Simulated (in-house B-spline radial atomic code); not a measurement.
# Pu³⁴⁺: excited configurations in jj coupling

How much energy does it take to promote electrons of Pu³⁴⁺ to other shells? Each configuration is solved by itself and compared with the reference.

Program: in-house B-spline radial atomic code version 1. Level of theory: Dirac-Hartree-Fock, average of configuration, Fermi nucleus, basis-set limit. These are calculated values, not measurements, unless marked.

## (1) Starting point

* element: plutonium (Z = 94)
* charge: +34
* electrons: 60
* configuration: 1s2 2s2 2p6 3s2 3p6 3d10 4s2 4p6 4d10 4f14
* Hamiltonian: Dirac-Coulomb
* nucleus: Fermi, rms radius 5.895 fm

Settings, as recorded:

```ini
Z = 94
electrons = 60.0
configuration = 1s2 2s2 2p6 3s2 3p6 3d10 4s2 4p6 4d10 4f14
hamiltonian = dirac
method = hf
spin_polarised = False
nucleus = fermi
rms_radius = 5.8948
mass_number = 244
atomic_mass = 244.064204401
speed_of_light = 137.035999084
```

The reference is known from an earlier run: -29102.717419 hartree in all. Up to eight levels, counted from the top:

| orbital | occupation | energy (eV) | <r> (bohr) |
| --- | --- | --- | --- |
| 3d5/2 | 6 | -4867.65 | 0.1365 |
| 4s1/2 | 2 | -2589.46 | 0.3065 |
| 4p1/2 | 2 | -2416.05 | 0.3040 |
| 4p3/2 | 4 | -2142.02 | 0.3372 |
| 4d3/2 | 4 | -1865.77 | 0.3310 |
| 4d5/2 | 6 | -1814.51 | 0.3409 |
| 4f5/2 | 6 | -1452.89 | 0.3224 |
| 4f7/2 | 8 | -1439.13 | 0.3271 |

## (2) Configuration 1s2 2s2 2p6 3s2 3p6 3d10 4s2 4p6 4d-3 4d+6 4f14 6g+1

In configurations, a minus sign after the shell means j = l − 1/2 and a plus sign j = l + 1/2; the count of electrons follows.

The settings differ from step 1 so:

```diff
@@ -2,3 +2,3 @@
 electrons = 60.0
-configuration = 1s2 2s2 2p6 3s2 3p6 3d10 4s2 4p6 4d10 4f14
+configuration = 1s2 2s2 2p6 3s2 3p6 3d10 4s2 4p6 4d-3 4d+6 4f14 6g+1
 hamiltonian = dirac
```

Main fields of the result record, rounded:

```text
{
  "status": "converged",
  "iterations": 9,
  "energy [hartree]": {"total": -29052.0716464, "kinetic": 36012.4693684, "nuclear": -72867.4229038, "coulomb": 8243.2165329, "exact_exchange": -440.33464389},
  "breit [hartree]": {"gaunt": 44.83511, "retardation": -4.690278, "frequency_dependence": -1.109142},
  "qed [hartree]": {"self_energy": 37.10962, "uehling": -9.562535, "wichmann_kroll": 0.5219091},
  "total_with_corrections [hartree]": -28984.9298433,
  "orbitals [hartree, bohr; first row names the columns]": [
    ["name", "occ", "eps", "<r>"],
    ["1s1/2", 2.0, -4550.9146, 0.013226],
    ["2s1/2", 2.0, -897.36094, 0.054648],
    ["2p1/2", 2.0, -866.63889, 0.044166],
    ["2p3/2", 4.0, -709.72326, 0.05462],
    ["3s1/2", 2.0, -260.60982, 0.14206],
    ["3p1/2", 2.0, -246.68071, 0.13336],
    ["3p3/2", 4.0, -209.78891, 0.15193],
    ["3d3/2", 4.0, -187.98718, 0.13112],
    ["3d5/2", 6.0, -180.69872, 0.13643],
    ["4s1/2", 2.0, -96.501726, 0.30562],
    ["4p1/2", 2.0, -89.96821, 0.30305],
    ["4p3/2", 4.0, -80.01776, 0.33582],
    ["4d3/2", 3.0, -69.88637, 0.32913],
    ["4d5/2", 6.0, -68.014323, 0.33899],
    ["4f5/2", 6.0, -54.642122, 0.31963],
    ["4f7/2", 8.0, -54.27546, 0.32425],
    ["6g9/2", 1.0, -17.777678, 1.1718]
  ],
  "sum_r [bohr^k]": {"-1": 775.3627, "1": 14.20979, "2": 5.764651},
  "energy_minus_base [hartree]": 50.645773,
  "energy_minus_base_with_corrections [hartree]": 50.5687357
}
```

It took 0.97 s on 1 thread, shared host.

energy_minus_base is the energy less that of the reference run.

## (3) Configuration 1s2 2s2 2p6 3s2 3p6 3d10 4s2 4p6 4d-3 4d+6 4f14 8d+1

The settings differ from step 2 so:

```diff
@@ -2,3 +2,3 @@
 electrons = 60.0
-configuration = 1s2 2s2 2p6 3s2 3p6 3d10 4s2 4p6 4d-3 4d+6 4f14 6g+1
+configuration = 1s2 2s2 2p6 3s2 3p6 3d10 4s2 4p6 4d-3 4d+6 4f14 8d+1
 hamiltonian = dirac
```

Result record:

```text
{
  "status": "converged",
  "iterations": 9,
  "energy [hartree]": {"total": -29046.0809433, "kinetic": 36006.5596834, "nuclear": -72830.6804752, "coulomb": 8218.22628451, "exact_exchange": -440.186436021},
  "breit [hartree]": {"gaunt": 44.83918, "retardation": -4.690786, "frequency_dependence": -1.109199},
  "qed [hartree]": {"self_energy": 37.1097, "uehling": -9.562497, "wichmann_kroll": 0.521907},
  "total_with_corrections [hartree]": -28978.935522,
  "orbitals [hartree, bohr; first row names the columns]": [
    ["name", "occ", "eps", "<r>"],
    ["1s1/2", 2.0, -4551.3049, 0.013226],
    ["2s1/2", 2.0, -897.75731, 0.054648],
    ["2p1/2", 2.0, -867.03196, 0.044166],
    ["2p3/2", 4.0, -710.12089, 0.054621],
    ["3s1/2", 2.0, -261.02944, 0.14206],
    ["3p1/2", 2.0, -247.09789, 0.13337],
    ["3p3/2", 4.0, -210.21104, 0.15194],
    ["3d3/2", 4.0, -188.40299, 0.13113],
    ["3d5/2", 6.0, -181.11795, 0.13644],
    ["4s1/2", 2.0, -96.938281, 0.30559],
    ["4p1/2", 2.0, -90.40541, 0.30303],
    ["4p3/2", 4.0, -80.449448, 0.33575],
    ["4d3/2", 3.0, -70.321049, 0.32906],
    ["4d5/2", 6.0, -68.443001, 0.33887],
    ["4f5/2", 6.0, -55.077548, 0.31951],
    ["4f7/2", 8.0, -54.699134, 0.32408],
    ["8d5/2", 1.0, -11.786114, 2.1515]
  ],
  "sum_r [bohr^k]": {"-1": 774.9718, "1": 15.18619, "2": 9.375873},
  "energy_minus_base [hartree]": 56.6364761,
  "energy_minus_base_with_corrections [hartree]": 56.5630571
}
```

Wall time 0.93 s (1 thread, shared host).

## (4) Run with 1s2 2s2 2p6 3s2 3p6 3d10 4s2 4p6 4d10 4f-5 4f+8 7d-1

The settings differ from step 3 so:

```diff
@@ -2,3 +2,3 @@
 electrons = 60.0
-configuration = 1s2 2s2 2p6 3s2 3p6 3d10 4s2 4p6 4d-3 4d+6 4f14 8d+1
+configuration = 1s2 2s2 2p6 3s2 3p6 3d10 4s2 4p6 4d10 4f-5 4f+8 7d-1
 hamiltonian = dirac
```

Result record:

```text
{
  "status": "converged",
  "iterations": 9,
  "energy [hartree]": {"total": -29065.5831273, "kinetic": 36030.3984589, "nuclear": -72886.7893909, "coulomb": 8231.99965628, "exact_exchange": -441.191851602},
  "breit [hartree]": {"gaunt": 44.91115, "retardation": -4.700533, "frequency_dependence": -1.108688},
  "qed [hartree]": {"self_energy": 37.10827, "uehling": -9.561962, "wichmann_kroll": 0.5218786},
  "total_with_corrections [hartree]": -28998.3758784,
  "orbitals [hartree, bohr; first row names the columns]": [
    ["name", "occ", "eps", "<r>"],
    ["1s1/2", 2.0, -4550.6998, 0.013226],
    ["2s1/2", 2.0, -897.27875, 0.054655],
    ["2p1/2", 2.0, -866.55375, 0.044174],
    ["2p3/2", 4.0, -709.62474, 0.054631],
    ["3s1/2", 2.0, -260.8463, 0.1421],
    ["3p1/2", 2.0, -246.87981, 0.1334],
    ["3p3/2", 4.0, -210.0412, 0.15199],
    ["3d3/2", 4.0, -188.19174, 0.13097],
    ["3d5/2", 6.0, -180.91758, 0.13651],
    ["4s1/2", 2.0, -96.831543, 0.30554],
    ["4p1/2", 2.0, -90.412156, 0.30299],
    ["4p3/2", 4.0, -80.309674, 0.33567],
    ["4d3/2", 4.0, -70.058789, 0.32924],
    ["4d5/2", 6.0, -68.273719, 0.33882],
    ["4f5/2", 5.0, -55.029222, 0.31938],
    ["4f7/2", 8.0, -54.559198, 0.32381],
    ["7d3/2", 1.0, -16.099041, 1.5567]
  ],
  "sum_r [bohr^k]": {"-1": 775.5687, "1": 14.59818, "2": 6.916401},
  "energy_minus_base [hartree]": 37.1342921,
  "energy_minus_base_with_corrections [hartree]": 37.1227006
}
```

Run time: 0.89 s. Hardware: 1 thread, shared host.

## (5) Run with 1s2 2s2 2p6 3s2 3p6 3d10 4s2 4p6 4d10 4f-5 4f+8 5p-1

The settings differ from step 4 so:

```diff
@@ -2,3 +2,3 @@
 electrons = 60.0
-configuration = 1s2 2s2 2p6 3s2 3p6 3d10 4s2 4p6 4d10 4f-5 4f+8 7d-1
+configuration = 1s2 2s2 2p6 3s2 3p6 3d10 4s2 4p6 4d10 4f-5 4f+8 5p-1
 hamiltonian = dirac
```

Result record:

```text
{
  "status": "converged",
  "iterations": 9,
  "energy [hartree]": {"total": -29092.9080986, "kinetic": 36068.2255834, "nuclear": -73010.4696533, "coulomb": 8291.12522685, "exact_exchange": -441.789255535},
  "breit [hartree]": {"gaunt": 44.97962, "retardation": -4.70804, "frequency_dependence": -1.10691},
  "qed [hartree]": {"self_energy": 37.11514, "uehling": -9.564051, "wichmann_kroll": 0.5220189},
  "total_with_corrections [hartree]": -29025.6332162,
  "orbitals [hartree, bohr; first row names the columns]": [
    ["name", "occ", "eps", "<r>"],
    ["1s1/2", 2.0, -4549.4497, 0.013226],
    ["2s1/2", 2.0, -896.16633, 0.054658],
    ["2p1/2", 2.0, -865.44207, 0.044175],
    ["2p3/2", 4.0, -708.5111, 0.054634],
    ["3s1/2", 2.0, -259.81959, 0.14212],
    ["3p1/2", 2.0, -245.87317, 0.1334],
    ["3p3/2", 4.0, -209.01602, 0.15201],
    ["3d3/2", 4.0, -187.15737, 0.131],
    ["3d5/2", 6.0, -179.88395, 0.13653],
    ["4s1/2", 2.0, -95.899156, 0.30575],
    ["4p1/2", 2.0, -89.519175, 0.30312],
    ["4p3/2", 4.0, -79.387703, 0.33608],
    ["4d3/2", 4.0, -69.142111, 0.32988],
    ["4d5/2", 6.0, -67.351246, 0.33936],
    ["4f5/2", 5.0, -54.102027, 0.32022],
    ["4f7/2", 8.0, -53.627066, 0.32457],
    ["5p1/2", 1.0, -43.438666, 0.5914]
  ],
  "sum_r [bohr^k]": {"-1": 776.8844, "1": 13.65178, "2": 4.608789},
  "energy_minus_base [hartree]": 9.80932078,
  "energy_minus_base_with_corrections [hartree]": 9.86536281
}
```

Wall time 0.79 s (1 thread, shared host).

## (6) Run with 1s2 2s2 2p6 3s2 3p6 3d10 4s2 4p6 4d10 4f-5 4f+8 7s1

The settings differ from step 5 so:

```diff
@@ -2,3 +2,3 @@
 electrons = 60.0
-configuration = 1s2 2s2 2p6 3s2 3p6 3d10 4s2 4p6 4d10 4f-5 4f+8 5p-1
+configuration = 1s2 2s2 2p6 3s2 3p6 3d10 4s2 4p6 4d10 4f-5 4f+8 7s1
 hamiltonian = dirac
```

Result record:

```text
{
  "status": "converged",
  "iterations": 9,
  "energy [hartree]": {"total": -29068.4687208, "kinetic": 36036.0322354, "nuclear": -72899.3852143, "coulomb": 8236.10884347, "exact_exchange": -441.224585451},
  "breit [hartree]": {"gaunt": 44.91519, "retardation": -4.700855, "frequency_dependence": -1.108538},
  "qed [hartree]": {"self_energy": 37.12134, "uehling": -9.565368, "wichmann_kroll": 0.5220533},
  "total_with_corrections [hartree]": -29001.24775,
  "orbitals [hartree, bohr; first row names the columns]": [
    ["name", "occ", "eps", "<r>"],
    ["1s1/2", 2.0, -4550.6146, 0.013226],
    ["2s1/2", 2.0, -897.21673, 0.054655],
    ["2p1/2", 2.0, -866.48172, 0.044174],
    ["2p3/2", 4.0, -709.56013, 0.054631],
    ["3s1/2", 2.0, -260.78394, 0.14209],
    ["3p1/2", 2.0, -246.81187, 0.1334],
    ["3p3/2", 4.0, -209.97398, 0.15199],
    ["3d3/2", 4.0, -188.12032, 0.13098],
    ["3d5/2", 6.0, -180.85118, 0.13651],
    ["4s1/2", 2.0, -96.768969, 0.30551],
    ["4p1/2", 2.0, -90.341406, 0.30299],
    ["4p3/2", 4.0, -80.241783, 0.33568],
    ["4d3/2", 4.0, -69.983902, 0.32928],
    ["4d5/2", 6.0, -68.205024, 0.33882],
    ["4f5/2", 5.0, -54.957367, 0.31939],
    ["4f7/2", 8.0, -54.489595, 0.32381],
    ["7s1/2", 1.0, -18.984685, 1.3909]
  ],
  "sum_r [bohr^k]": {"-1": 775.7027, "1": 14.43259, "2": 6.354749},
  "energy_minus_base [hartree]": 34.2486985,
  "energy_minus_base_with_corrections [hartree]": 34.250829
}
```

It took 0.89 s on 1 thread, shared host.

## (7) Energies above the reference

| net move | configuration | energy above the reference (eV) | with Breit, QED, recoil (eV) | largest <r> (bohr) |
| --- | --- | --- | --- | --- |
| 4f5/2 → 5p1/2 | 1s2 2s2 2p6 3s2 3p6 3d10 4s2 4p6 4d10 4f-5 4f+8 5p-1 | 266.93 | 268.45 | 0.591 |
| 4f5/2 → 7s | 1s2 2s2 2p6 3s2 3p6 3d10 4s2 4p6 4d10 4f-5 4f+8 7s1 | 931.95 | 932.01 | 1.39 |
| 4f5/2 → 7d3/2 | 1s2 2s2 2p6 3s2 3p6 3d10 4s2 4p6 4d10 4f-5 4f+8 7d-1 | 1010.48 | 1010.16 | 1.56 |
| 4d3/2 → 6g9/2 | 1s2 2s2 2p6 3s2 3p6 3d10 4s2 4p6 4d-3 4d+6 4f14 6g+1 | 1378.14 | 1376.05 | 1.17 |
| 4d3/2 → 8d5/2 | 1s2 2s2 2p6 3s2 3p6 3d10 4s2 4p6 4d-3 4d+6 4f14 8d+1 | 1541.16 | 1539.16 | 2.15 |

What this shows: The energies run from 266.93 eV (4f5/2 → 5p1/2) to 1541.16 eV (4d3/2 → 8d5/2). 1 of them lies more than 2 % above the ionisation threshold that Koopmans' theorem gives (1439.13 eV), where such states can decay by emitting an electron. These are averages over configurations, without correlation, not spectroscopic levels.
